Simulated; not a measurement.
# Zr4CN3: a trial structure relaxed, part 3 of 4

Where does Zr4CN3 go from the start given, RbZn4As3 type (P4/mmm, No. 123)?

DFT PBE, scalar-relativistic, plane waves, PAW. The steps go on from the part before.

**5. Relaxing cell and atoms**

Contents of input.yaml:

```yaml
crystal:
  lattice:
    - [4.1966452635, 0.0, 0.0]
    - [0.0, 4.1966452635, 0.0]
    - [0.0, 0.0, 6.2978119606]
  atoms:
    - { symbol: Zr, position: [0.0, 0.5, 0.2547543421] }
    - { symbol: Zr, position: [0.5, 0.0, 0.2547543421] }
    - { symbol: Zr, position: [0.0, 0.5, 0.7452456579] }
    - { symbol: Zr, position: [0.5, 0.0, 0.7452456579] }
    - { symbol: C, position: [0.0, 0.0, 0.5] }
    - { symbol: "N", position: [0.5, 0.5, 0.2167977567] }
    - { symbol: "N", position: [0.5, 0.5, 0.7832022433] }
    - { symbol: "N", position: [0.0, 0.0, 0.0] }
basis:
  ecutwfc: 420
kpoints:
  mp_grid: { grid: [10, 10, 6] }
hamiltonian:
  xc: pbe
scf:
  occupations: { method: gaussian, width: 0.1 }
output:
  forces: true
  stress: true
  eigenvalues: true
relax:
  adjacent_minimum: "off"
  f_tol: 0.01
  max_steps: 80
  cell: { stress_tol: 0.05 }
```

Command:

```
dft run input.yaml --threads 1 --pin off --max-ram 2560MiB --backend cpu --events-out ev --progress --plain --runs-dir out
```

Standard output:

```text
Warning: RAYON_NUM_THREADS=1 ignored (pool sized by the plan → 1); use --threads N
Engine: dft, aarch64-unknown-linux-gnu
Pseudopotentials: kind: paw
Pseudopotential: Zr, paw, valence charge 12, recommended cutoff 420 eV (normal), Zr.paw
Pseudopotential: C, paw, valence charge 4, recommended cutoff 420 eV (normal), C.paw
Pseudopotential: N, paw, valence charge 5, recommended cutoff 420 eV (normal), N.paw
Functional definition: PBE
  parameter kappa = 0.804
  parameter beta = 0.06672455060314922
  exchange = pbe_x(kappa = kappa, mu = beta*pi^2/3)
  correlation = pbe_c(beta = beta)
Crystal: 8 atoms, lattice volume = 110.916 Å³
Basis set: ecut = 420 eV, 2169 PW (Γ), exchange–correlation on 60×60×90 points (8 copies of the dense FFT grid, shifted against one another)
Bands: 42, of which v1, the nominal top of the filled ones, is band 34 counted from 1 (33 counted from 0)
Symmetry: 16 space group operations
Space group: P4/mmm (ITA 123), of the structure as read, at distance tolerance 4.8e-5 Å
k-points: 84 of 600
Non-local potential: Zr, projectors of the file, l = 0: 3, l = 1: 2, l = 2: 2, l = 3: 2
Non-local potential: C, projectors of the file, l = 0: 2, l = 1: 2, l = 2: 1
Non-local potential: N, projectors of the file, l = 0: 2, l = 1: 2, l = 2: 1
PAW form: soft (Blöchl's): semilocal exchange-correlation on the pseudo side does not see the compensation charge
PAW one-centre angular grid: Zr, 590 points (default); XC on 64 Gauss nodes
PAW one-centre angular grid: C, 110 points (default); XC on 64 Gauss nodes
PAW one-centre angular grid: N, 110 points (default); XC on 64 Gauss nodes
Initial density: superposition of atomic densities (neutral atoms: chi_scale 0, normalization atom), corrected by the library's trained network
Initial wavefunctions: pseudopotential atomic-orbital guess
Functional: x = pbe(κ = 0.804, μ = 0.2195149727645171), c = pbe(β = 0.06672455060314922)
SCF iter   1: F=—  HF=-18143.117612 eV  |F-HF|=—  |Δ(HF+E_count)|=         —  Δρ=1.18e-2  dr2=2.15e-1  ethr=1.77e-3  ⟨swp⟩=4.8  Hψ=13790  notcnv=0
preconditioner: auto → Kerker (q_TF=auto, 2.508 Å⁻¹)  [metal: Δε(μ)=0.015 eV  Ē_g=7.381 eV  σ=0.100 eV  W_gap=0.08  n_scr=36 (ndim 8)  ℏωp=20.9 eV  f_vac=0.000  D(μ)=4.31/eV (n_scr^D=36)]
SCF iter   2: F=—  HF=-18143.076204 eV  |F-HF|=—  |Δ(HF+E_count)|=   4.14e-2  Δρ=5.04e-3  dr2=2.94e-2  ethr=3.20e-4  ⟨swp⟩=2.0  Hψ=5593  notcnv=0  defer=43
SCF iter   3: F=—  HF=-18143.071556 eV  |F-HF|=—  |Δ(HF+E_count)|=   4.65e-3  Δρ=2.55e-3  dr2=9.75e-3  ethr=4.38e-5  ⟨swp⟩=1.3  Hψ=3388  notcnv=0  defer=43
SCF iter   4: F=—  HF=-18143.069474 eV  |F-HF|=—  |Δ(HF+E_count)|=   2.08e-3  Δρ=7.67e-4  dr2=9.90e-4  ethr=1.46e-5  ⟨swp⟩=2.0  Hψ=4667  notcnv=0  defer=43
SCF iter   5: F=—  HF=-18143.069321 eV  |F-HF|=—  |Δ(HF+E_count)|=   1.53e-4  Δρ=3.85e-4  dr2=1.79e-4  ethr=1.48e-6  ⟨swp⟩=2.0  Hψ=4669  notcnv=0  defer=43
SCF iter   6: F=—  HF=-18143.069314 eV  |F-HF|=—  |Δ(HF+E_count)|=   7.39e-6  Δρ=2.22e-4  dr2=9.01e-5  ethr=2.67e-7  ⟨swp⟩=2.0  Hψ=4701  notcnv=0  defer=43
SCF iter   7: F=—  HF=-18143.069424 eV  |F-HF|=—  |Δ(HF+E_count)|=   1.10e-4  Δρ=5.45e-5  dr2=3.32e-6  ethr=1.34e-7  ⟨swp⟩=2.0  Hψ=4648  notcnv=0  defer=71
SCF iter   8: F=—  HF=-18143.069425 eV  |F-HF|=—  |Δ(HF+E_count)|=   8.67e-7  Δρ=1.13e-5  dr2=1.79e-7  ethr=4.95e-9  ⟨swp⟩=2.0  Hψ=4724  notcnv=0  defer=75
SCF iter   9: F=-18143.069425 eV  HF=-18143.069425 eV  |F-HF|=1.68e-9  |Δ(HF+E_count)|=   4.73e-8  Δρ=2.86e-6  dr2=1.33e-8  ethr=1.49e-10  ⟨swp⟩=9.2  Hψ=12729  notcnv=0
SCF 1 converged in 9 iterations: F = -18143.069425 eV  dr2 = 1.33e-8
relax step   1: F+E_penalty+E_count = -18143.06942507 eV  Δ(F+E_penalty+E_count) = +0.000e0 eV  max|allowed force component| = 1.406e-1 eV/Å  Δτ_max = 0.0000 Å  P = +0.322 GPa  Ω = 110.916 Å³  (9 SCF iters, dr2 threshold 1.00e-7 eV, accepted)
Crystal: 8 atoms, lattice volume = 110.478 Å³
Basis set: ecut = 420 eV, 2153 PW (Γ), exchange–correlation on 60×60×90 points (8 copies of the dense FFT grid, shifted against one another)
Initial density: handed on by an earlier stage of this run
Initial wavefunctions: those handed on with the density
iter 1 solved again at ethr=7.85e-5 eV; its pass at ethr=3.10e-3 eV (dr2=5.26e-2 eV) is discarded
SCF iter   1: F=—  HF=-18143.060000 eV  |F-HF|=—  |Δ(HF+E_count)|=         —  Δρ=5.34e-3  dr2=5.29e-2  ethr=7.85e-5  ⟨swp⟩=1.0  Hψ=17053  notcnv=0
preconditioner: auto → Kerker (q_TF=auto, 2.510 Å⁻¹)  [metal: Δε(μ)=0.001 eV  Ē_g=7.259 eV  σ=0.100 eV  W_gap=0.00  n_scr=36 (ndim 8)  ℏωp=20.9 eV  f_vac=0.000  D(μ)=4.35/eV (n_scr^D=36)]
SCF iter   2: F=—  HF=-18143.053489 eV  |F-HF|=—  |Δ(HF+E_count)|=   6.51e-3  Δρ=2.65e-3  dr2=1.38e-2  ethr=7.85e-5  ⟨swp⟩=2.0  Hψ=4004  notcnv=0
SCF iter   3: F=—  HF=-18143.051170 eV  |F-HF|=—  |Δ(HF+E_count)|=   2.32e-3  Δρ=1.17e-3  dr2=4.23e-3  ethr=2.06e-5  ⟨swp⟩=2.0  Hψ=4564  notcnv=0
SCF iter   4: F=—  HF=-18143.050411 eV  |F-HF|=—  |Δ(HF+E_count)|=   7.59e-4  Δρ=3.96e-4  dr2=3.48e-4  ethr=6.31e-6  ⟨swp⟩=2.0  Hψ=4823  notcnv=0
SCF iter   5: F=—  HF=-18143.050521 eV  |F-HF|=—  |Δ(HF+E_count)|=   1.09e-4  Δρ=2.07e-4  dr2=8.86e-5  ethr=5.19e-7  ⟨swp⟩=2.0  Hψ=4775  notcnv=0
SCF iter   6: F=—  HF=-18143.050511 eV  |F-HF|=—  |Δ(HF+E_count)|=   9.93e-6  Δρ=1.26e-4  dr2=1.84e-5  ethr=1.32e-7  ⟨swp⟩=2.0  Hψ=4642  notcnv=0
SCF iter   7: F=—  HF=-18143.050509 eV  |F-HF|=—  |Δ(HF+E_count)|=   2.31e-6  Δρ=4.08e-5  dr2=2.27e-6  ethr=2.74e-8  ⟨swp⟩=2.0  Hψ=4849  notcnv=0
SCF iter   8: F=-18143.050509 eV  HF=-18143.050509 eV  |F-HF|=1.43e-8  |Δ(HF+E_count)|=   2.11e-7  Δρ=8.66e-6  dr2=8.77e-8  ethr=1.19e-9  ⟨swp⟩=5.6  Hψ=12985  notcnv=0
the search or the solves at the SCF's close seem to have found levels that the self-consistency loop had missed (the run counts 2). By its estimate they hold under 1e-12 electrons; where the run keeps them, the occupations were computed again with them
SCF 2 converged in 8 iterations: F = -18143.050509 eV  dr2 = 8.77e-8
relax step   2: F+E_penalty+E_count = -18143.05050877 eV  Δ(F+E_penalty+E_count) = +1.892e-2 eV  max|allowed force component| = 4.659e-1 eV/Å  Δτ_max = 0.0503 Å  P = +0.563 GPa  Ω = 110.478 Å³  energy of the carried Pulay correction = +8.647e-4 eV  (8 SCF iters, dr2 threshold 8.00e-7 eV, rejected (line search))
Crystal: 8 atoms, lattice volume = 110.793 Å³
iter 1 solved again at ethr=6.23e-5 eV; its pass at ethr=3.10e-3 eV (dr2=4.17e-2 eV) is discarded
SCF iter   1: F=—  HF=-18143.083951 eV  |F-HF|=—  |Δ(HF+E_count)|=         —  Δρ=4.04e-3  dr2=4.20e-2  ethr=6.23e-5  ⟨swp⟩=1.0  Hψ=16431  notcnv=0
preconditioner: auto → Kerker (q_TF=auto, 2.509 Å⁻¹)  [metal: Δε(μ)=0.014 eV  Ē_g=7.294 eV  σ=0.100 eV  W_gap=0.08  n_scr=36 (ndim 8)  ℏωp=20.9 eV  f_vac=0.000  D(μ)=4.39/eV (n_scr^D=36)]
SCF iter   2: F=—  HF=-18143.078874 eV  |F-HF|=—  |Δ(HF+E_count)|=   5.08e-3  Δρ=1.89e-3  dr2=1.09e-2  ethr=6.23e-5  ⟨swp⟩=2.0  Hψ=3922  notcnv=0
SCF iter   3: F=—  HF=-18143.077005 eV  |F-HF|=—  |Δ(HF+E_count)|=   1.87e-3  Δρ=9.20e-4  dr2=3.72e-3  ethr=1.63e-5  ⟨swp⟩=2.2  Hψ=4600  notcnv=0
SCF iter   4: F=—  HF=-18143.076297 eV  |F-HF|=—  |Δ(HF+E_count)|=   7.08e-4  Δρ=3.70e-4  dr2=3.30e-4  ethr=5.54e-6  ⟨swp⟩=2.0  Hψ=4666  notcnv=0
SCF iter   5: F=—  HF=-18143.076222 eV  |F-HF|=—  |Δ(HF+E_count)|=   7.51e-5  Δρ=1.91e-4  dr2=6.43e-5  ethr=4.93e-7  ⟨swp⟩=2.0  Hψ=4907  notcnv=0
SCF iter   6: F=—  HF=-18143.076390 eV  |F-HF|=—  |Δ(HF+E_count)|=   1.67e-4  Δρ=1.05e-4  dr2=1.22e-5  ethr=9.59e-8  ⟨swp⟩=2.0  Hψ=4661  notcnv=0
SCF iter   7: F=—  HF=-18143.076388 eV  |F-HF|=—  |Δ(HF+E_count)|=   1.41e-6  Δρ=3.50e-5  dr2=1.46e-6  ethr=1.83e-8  ⟨swp⟩=2.0  Hψ=4956  notcnv=0
SCF iter   8: F=—  HF=-18143.076388 eV  |F-HF|=—  |Δ(HF+E_count)|=   3.10e-7  Δρ=8.06e-6  dr2=8.25e-8  ethr=2.19e-9  ⟨swp⟩=2.0  Hψ=4495  notcnv=0
SCF iter   9: F=—  HF=-18143.076388 eV  |F-HF|=—  |Δ(HF+E_count)|=   2.82e-8  Δρ=1.63e-6  dr2=4.63e-9  ethr=1.23e-10  ⟨swp⟩=2.0  Hψ=4713  notcnv=0
SCF iter  10: F=—  HF=-18143.076388 eV  |F-HF|=—  |Δ(HF+E_count)|=  4.87e-10  Δρ=4.53e-7  dr2=3.30e-10  ethr=6.90e-12  ⟨swp⟩=2.1  Hψ=4841  notcnv=0
SCF iter  11: F=-18143.076388 eV  HF=-18143.076388 eV  |F-HF|=3.64e-12  |Δ(HF+E_count)|=  2.55e-11  Δρ=1.04e-7  dr2=1.34e-11  ethr=1.00e-12  ⟨swp⟩=4.3  Hψ=11284  notcnv=0
the search or the solves at the SCF's close seem to have found levels that the self-consistency loop had missed (the run counts 1). By its estimate they hold under 1e-12 electrons; where the run keeps them, the occupations were computed again with them
SCF 3 converged in 11 iterations: F = -18143.076388 eV  dr2 = 1.34e-11
relax step   3: F+E_penalty+E_count = -18143.07638844 eV  Δ(F+E_penalty+E_count) = -6.963e-3 eV  max|allowed force component| = 5.830e-2 eV/Å  Δτ_max = 0.0229 Å  P = +0.341 GPa  Ω = 110.793 Å³  energy of the carried Pulay correction = +2.427e-4 eV  (11 SCF iters, accepted)
Crystal: 8 atoms, lattice volume = 111.281 Å³
Basis set: ecut = 420 eV, 2177 PW (Γ), exchange–correlation on 60×60×90 points (8 copies of the dense FFT grid, shifted against one another)
iter 1 solved again at ethr=6.54e-6 eV; its pass at ethr=3.10e-3 eV (dr2=4.38e-3 eV) is discarded
SCF iter   1: F=—  HF=-18143.076911 eV  |F-HF|=—  |Δ(HF+E_count)|=         —  Δρ=1.66e-3  dr2=4.22e-3  ethr=6.54e-6  ⟨swp⟩=1.8  Hψ=13991  notcnv=0
preconditioner: auto → Kerker (q_TF=auto, 2.507 Å⁻¹)  [metal: Δε(μ)=0.007 eV  Ē_g=7.268 eV  σ=0.100 eV  W_gap=0.04  n_scr=36 (ndim 8)  ℏωp=20.8 eV  f_vac=0.000  D(μ)=4.26/eV (n_scr^D=36)]
SCF iter   2: F=—  HF=-18143.076420 eV  |F-HF|=—  |Δ(HF+E_count)|=   4.91e-4  Δρ=8.60e-4  dr2=1.10e-3  ethr=6.30e-6  ⟨swp⟩=2.0  Hψ=4430  notcnv=0
SCF iter   3: F=—  HF=-18143.076277 eV  |F-HF|=—  |Δ(HF+E_count)|=   1.42e-4  Δρ=2.78e-4  dr2=2.69e-4  ethr=1.64e-6  ⟨swp⟩=2.4  Hψ=4983  notcnv=0
SCF iter   4: F=—  HF=-18143.076443 eV  |F-HF|=—  |Δ(HF+E_count)|=   1.66e-4  Δρ=1.55e-4  dr2=3.82e-5  ethr=4.01e-7  ⟨swp⟩=2.0  Hψ=4406  notcnv=0
SCF iter   5: F=—  HF=-18143.076437 eV  |F-HF|=—  |Δ(HF+E_count)|=   6.53e-6  Δρ=6.75e-5  dr2=8.88e-6  ethr=5.69e-8  ⟨swp⟩=2.0  Hψ=4887  notcnv=0
SCF iter   6: F=—  HF=-18143.076436 eV  |F-HF|=—  |Δ(HF+E_count)|=   1.29e-6  Δρ=1.64e-5  dr2=5.79e-7  ethr=1.32e-8  ⟨swp⟩=2.0  Hψ=4535  notcnv=0
SCF iter   7: F=-18143.076436 eV  HF=-18143.076436 eV  |F-HF|=2.25e-8  |Δ(HF+E_count)|=   6.63e-8  Δρ=4.57e-6  dr2=4.10e-8  ethr=4.84e-10  ⟨swp⟩=4.7  Hψ=11602  notcnv=0
SCF 4 converged in 7 iterations: F = -18143.076436 eV  dr2 = 4.10e-8
relax step   4: F+E_penalty+E_count = -18143.07643555 eV  Δ(F+E_penalty+E_count) = -4.711e-5 eV  max|allowed force component| = 2.831e-2 eV/Å  Δτ_max = 0.0204 Å  P = -0.178 GPa  Ω = 111.281 Å³  energy of the carried Pulay correction = -7.167e-4 eV  (7 SCF iters, dr2 threshold 3.24e-7 eV, accepted)
Crystal: 8 atoms, lattice volume = 111.080 Å³
Basis set: ecut = 420 eV, 2161 PW (Γ), exchange–correlation on 60×60×90 points (8 copies of the dense FFT grid, shifted against one another)
iter 1 solved again at ethr=5.38e-7 eV; its pass at ethr=3.10e-3 eV (dr2=3.61e-4 eV) is discarded
SCF iter   1: F=—  HF=-18143.077032 eV  |F-HF|=—  |Δ(HF+E_count)|=         —  Δρ=5.12e-4  dr2=3.53e-4  ethr=5.38e-7  ⟨swp⟩=2.0  Hψ=14475  notcnv=0
preconditioner: auto → Kerker (q_TF=auto, 2.508 Å⁻¹)  [metal: Δε(μ)=0.001 eV  Ē_g=7.272 eV  σ=0.100 eV  W_gap=0.01  n_scr=36 (ndim 8)  ℏωp=20.8 eV  f_vac=0.000  D(μ)=4.29/eV (n_scr^D=36)]
SCF iter   2: F=—  HF=-18143.076988 eV  |F-HF|=—  |Δ(HF+E_count)|=   4.41e-5  Δρ=2.60e-4  dr2=7.97e-5  ethr=5.27e-7  ⟨swp⟩=2.0  Hψ=4604  notcnv=0
SCF iter   3: F=—  HF=-18143.077169 eV  |F-HF|=—  |Δ(HF+E_count)|=   1.80e-4  Δρ=7.78e-5  dr2=1.59e-5  ethr=1.19e-7  ⟨swp⟩=2.5  Hψ=5104  notcnv=0
SCF iter   4: F=—  HF=-18143.077167 eV  |F-HF|=—  |Δ(HF+E_count)|=   2.06e-6  Δρ=3.34e-5  dr2=1.85e-6  ethr=2.38e-8  ⟨swp⟩=2.0  Hψ=4405  notcnv=0
SCF iter   5: F=—  HF=-18143.077166 eV  |F-HF|=—  |Δ(HF+E_count)|=   2.60e-7  Δρ=1.89e-5  dr2=7.78e-7  ethr=2.76e-9  ⟨swp⟩=2.0  Hψ=4952  notcnv=0
SCF iter   6: F=-18143.077166 eV  HF=-18143.077166 eV  |F-HF|=2.53e-8  |Δ(HF+E_count)|=   1.19e-7  Δρ=5.13e-6  dr2=4.40e-8  ethr=3.94e-10  ⟨swp⟩=3.0  Hψ=11670  notcnv=0
SCF 5 converged in 6 iterations: F = -18143.077166 eV  dr2 = 4.40e-8
relax step   5: F+E_penalty+E_count = -18143.07716612 eV  Δ(F+E_penalty+E_count) = -7.306e-4 eV  max|allowed force component| = 1.998e-3 eV/Å  Δτ_max = 0.0064 Å  P = +0.005 GPa  Ω = 111.080 Å³  energy of the carried Pulay correction = -3.231e-4 eV  (6 SCF iters, dr2 threshold 2.64e-7 eV, accepted)
Initial wavefunctions: pseudopotential atomic-orbital guess (no wavefunctions were taken with the density)
iter 1 solved again at ethr=1.87e-8 eV; its pass at ethr=3.10e-3 eV (dr2=1.26e-5 eV) is discarded
SCF iter   1: F=—  HF=-18143.077350 eV  |F-HF|=—  |Δ(HF+E_count)|=         —  Δρ=2.69e-5  dr2=1.37e-7  ethr=1.87e-8  ⟨swp⟩=3.1  Hψ=24056  notcnv=0
preconditioner: auto → Kerker (q_TF=auto, 2.508 Å⁻¹)  [metal: Δε(μ)=0.007 eV  Ē_g=7.272 eV  σ=0.100 eV  W_gap=0.04  n_scr=36 (ndim 8)  ℏωp=20.8 eV  f_vac=0.000  D(μ)=4.29/eV (n_scr^D=36)]
SCF iter   2: F=—  HF=-18143.077543 eV  |F-HF|=—  |Δ(HF+E_count)|=   1.94e-4  Δρ=1.49e-5  dr2=5.16e-8  ethr=2.05e-10  ⟨swp⟩=2.6  Hψ=6543  notcnv=0
SCF iter   3: F=—  HF=-18143.077544 eV  |F-HF|=—  |Δ(HF+E_count)|=   1.53e-7  Δρ=5.70e-6  dr2=1.66e-8  ethr=7.69e-11  ⟨swp⟩=2.0  Hψ=4850  notcnv=0
SCF iter   4: F=—  HF=-18143.077544 eV  |F-HF|=—  |Δ(HF+E_count)|=   2.17e-8  Δρ=1.07e-6  dr2=2.73e-9  ethr=2.48e-11  ⟨swp⟩=2.0  Hψ=4989  notcnv=0
SCF iter   5: F=—  HF=-18143.077544 eV  |F-HF|=—  |Δ(HF+E_count)|=  3.97e-10  Δρ=7.13e-7  dr2=1.01e-9  ethr=4.07e-12  ⟨swp⟩=2.0  Hψ=4756  notcnv=0
SCF iter   6: F=—  HF=-18143.077544 eV  |F-HF|=—  |Δ(HF+E_count)|=  9.82e-11  Δρ=5.40e-7  dr2=3.73e-10  ethr=1.50e-12  ⟨swp⟩=2.0  Hψ=4898  notcnv=0
SCF iter   7: F=-18143.077544 eV  HF=-18143.077544 eV  |F-HF|=7.28e-12  |Δ(HF+E_count)|=  7.64e-11  Δρ=8.49e-8  dr2=5.53e-12  ethr=1.00e-12  ⟨swp⟩=2.9  Hψ=12019  notcnv=0
SCF 6 converged in 7 iterations: F = -18143.077544 eV  dr2 = 5.53e-12
relax step   6: F+E_penalty+E_count = -18143.07754359 eV  Δ(F+E_penalty+E_count) = -3.775e-4 eV  max|allowed force component| = 1.815e-3 eV/Å  Δτ_max = 0.0000 Å  P = +0.009 GPa  Ω = 111.080 Å³  stress off target by 1.55e-2 GPa  SCF on the basis re-selected at this cell (its energy is not comparable with the rows above)  (7 SCF iters)
basis re-selected at this cell: Δ(F+E_penalty+E_count) = -3.775e-4 eV, ΔP = +0.003 GPa vs the last step (what re-selecting the basis moved, of the pressure what is left beyond the Pulay correction that the steps carried, after the strain that the cell walked since its last selection, with what the two solves' SCF thresholds leave and, on support functions, any second-order correction that the steps lacked; it is no measure of the basis error at this ecutwfc). This SCF's stress stands 1.55e-2 GPa from its target on what of the cell is left free (relax.cell.stress_tol is 5.00e-2 GPa) and its largest allowed force component is 1.82e-3 eV/Å (relax.f_tol is 1.00e-2 eV/Å): within both
SCF converged after 7 iterations
Free energy (F): -18143.077544 eV
Harris-Foulkes:  -18143.077544 eV  (|F-HF|=7.28e-12)
Internal energy: -18143.056072 eV  (E = F + TS)
E sigma→0 (E₀):  -18143.066808 eV
Entropy (-TS):   -0.021471 eV (-2.684 meV/atom)
Fermi energy:    14.283861 eV
--- Per-component energies (eV) ---
  E_band       = -273.400773
  E_kinetic    = 1814.019486
  E_local      = -2952.046794  (includes V_loc(G=0)·N_el)
  E_nonlocal   = 477.537814
  E_hartree    = 912.390008
  E_xc         = -878.230077
  E_vxc        = -1056.810906  (∫ρ·V_xc dr)
  E_paw        = -12293.635027  (= ΣΔE_a)
  E_vpaw       = -380.880784  (= ΣTr[D̂ρ^β])
  E_aug_tail   = 0.000384  (compensation charges beyond the density's cutoff)
  E_ewald      = -5223.091867
  E_smearing   = -0.021471  (= −TS)
  E_closure    = -0.000000  (closes the sum)
  Σ components = -18143.077544   (vs F -18143.077544, Δ=0.00e0)
--- Forces (eV/Å), atoms counted from 1 ---
  atom   1  Zr     0.00000000     0.00000000     0.00181547
  atom   2  Zr     0.00000000     0.00000000     0.00181547
  atom   3  Zr     0.00000000     0.00000000    -0.00181547
  atom   4  Zr     0.00000000     0.00000000    -0.00181547
  atom   5  C      0.00000000    -0.00000000     0.00000000
  atom   6  N      0.00000000     0.00000000     0.00046344
  atom   7  N      0.00000000     0.00000000    -0.00046344
  atom   8  N     -0.00000000    -0.00000000     0.00000000
  max |Σ_I F_I| component: 2.09e-17 eV/Å
--- Stress (GPa, compression-positive) ---
        0.005085       0.000000       0.000000
        0.000000       0.005085       0.000000
        0.000000       0.000000       0.015492
  P = ⅓ Tr σ = 0.0086 GPa (0.086 kbar)
--- Band table (eV; the first three rows and the last of 84) ---
  k-point 0: bands = ["-34.8730", "-34.8075", "-34.6364", "-34.5768", "-13.3541", "-13.3541", "-13.3313", "-13.2623", "-13.2623", "-13.0179", "-12.6433", "-12.4399", "-12.4399", "-12.4375", "-12.3791", "-12.3791", "-0.7880", "-0.2783", "0.7381", "4.5008", "8.6727", "9.9209", "9.9209", "10.4524", "11.9129", "11.9129", "12.0957", "12.1467", "12.6367", "12.6367", "12.7712", "12.9121", "12.9121", "13.1636", "13.7033", "14.0229", "15.7475", "15.7475", "16.2261", "16.2261", "16.8995", "18.5225"]
  k-point 1: bands = ["-34.8689", "-34.8117", "-34.6327", "-34.5806", "-13.3482", "-13.3482", "-13.2887", "-13.2683", "-13.2683", "-12.9819", "-12.6908", "-12.4766", "-12.4360", "-12.4360", "-12.3830", "-12.3830", "-0.7624", "-0.3059", "0.7566", "4.4198", "8.9268", "10.0169", "10.0169", "10.5559", "11.7955", "11.7955", "11.9272", "12.1836", "12.6277", "12.6277", "12.7252", "12.8250", "12.8250", "13.2439", "13.6615", "13.9553", "15.8248", "15.8248", "16.4101", "16.4101", "17.3545", "18.1903"]
  k-point 2: bands = ["-34.8578", "-34.8229", "-34.6227", "-34.5907", "-13.3322", "-13.3322", "-13.2845", "-13.2845", "-13.1724", "-12.8841", "-12.8169", "-12.5806", "-12.4256", "-12.4256", "-12.3936", "-12.3936", "-0.6992", "-0.3731", "0.7947", "4.2681", "9.5897", "10.2744", "10.2744", "10.7964", "11.4139", "11.4600", "11.4600", "12.2858", "12.6047", "12.6156", "12.6156", "12.6650", "12.7097", "12.7097", "14.0383", "14.6899", "16.0693", "16.0693", "16.6196", "16.6196", "16.6974", "17.3817"]
  k-point 83: bands = ["-34.7276", "-34.7276", "-34.7139", "-34.7139", "-13.7655", "-13.7580", "-13.4019", "-13.3873", "-12.9063", "-12.9063", "-12.7987", "-12.7987", "-12.2904", "-12.2788", "-12.2641", "-12.2541", "0.9640", "1.6301", "1.9912", "4.6512", "8.3880", "8.3880", "8.5521", "8.5521", "9.7943", "9.9614", "10.8691", "10.8691", "11.1516", "11.2519", "11.2519", "12.1011", "14.7781", "14.7781", "14.8433", "14.8433", "17.4412", "17.5076", "17.8075", "17.8099", "17.8443", "17.9365"]
--- Relaxed structure (5 steps of the walk, 4 accepted, 1 SCFs on fresh bases) ---
  F+E_penalty+E_count = -18143.07754359 eV   max|allowed force component| = 1.815e-3 eV/Å   (the final SCF, on the basis selected at the relaxed cell)
  cell:  # Å, volume = 111.0802 Å³
    - [4.2095650749109765, -3.154127764819904e-35, 0.0]
    - [-3.154127764819904e-35, 4.2095650749109765, 0.0]
    - [0.0, 0.0, 6.268481116143519]
  atoms:
    - { symbol: Zr, position: [1.7926613694740372e-36, 0.5, 0.2547293646473893] }
    - { symbol: Zr, position: [0.5, 0.0, 0.2547293646473893] }
    - { symbol: Zr, position: [1.7926613694740372e-36, 0.5, 0.7452706353526106] }
    - { symbol: Zr, position: [0.5, 0.0, 0.7452706353526106] }
    - { symbol: C, position: [3.5853227389480742e-37, -5.529602879311359e-87, 0.5] }
    - { symbol: N, position: [0.5, 0.5, 0.22266443607274658] }
    - { symbol: N, position: [0.5, 0.5, 0.7773355639272536] }
    - { symbol: N, position: [3.5853227389480742e-37, -7.540367562697308e-87, 0.0] }
```

Run time: 3 min. Hardware: 1 thread of Arm Neoverse V2, shared host; peak memory 0.57 GiB.

Step by step:

| step | E - E(step 1) (eV/cell) | largest force component (eV/Å) | pressure (GPa) | volume (Å³) |
| --- | --- | --- | --- | --- |
| 1 | 0.0000 | 0.1406 | 0.32 | 110.92 |
| 2 | 0.0189 | 0.4659 | 0.56 | 110.48 |
| 3 | -0.0070 | 0.0583 | 0.34 | 110.79 |
| 4 | -0.0070 | 0.0283 | -0.18 | 111.28 |
| 5 | -0.0077 | 0.0020 | 0.01 | 111.08 |
| 6 | -0.0081 | 0.0018 | 0.01 | 111.08 |

Step 1 is the start. Step 6 repeats the geometry before it on a plane-wave basis chosen anew for that cell, so its energy need not be comparable with the rows above. Step 2 was tried and not accepted.

|  | before | after | change |
| --- | --- | --- | --- |
| a (Å) | 4.197 | 4.210 | +0.3 % |
| b (Å) | 4.197 | 4.210 | +0.3 % |
| c (Å) | 6.298 | 6.268 | -0.5 % |
| volume (Å³/atom) | 13.86 | 13.89 | +0.1 % |
| shortest distance (Å) | 2.112 | 2.114 | +0.1 % |
| space group (0.01 Å) | P4/mmm | P4/mmm | same |

Forces and stress were held to the start's 16 operations: a distortion of lower symmetry was not tested.

[end of part 3 of 4]
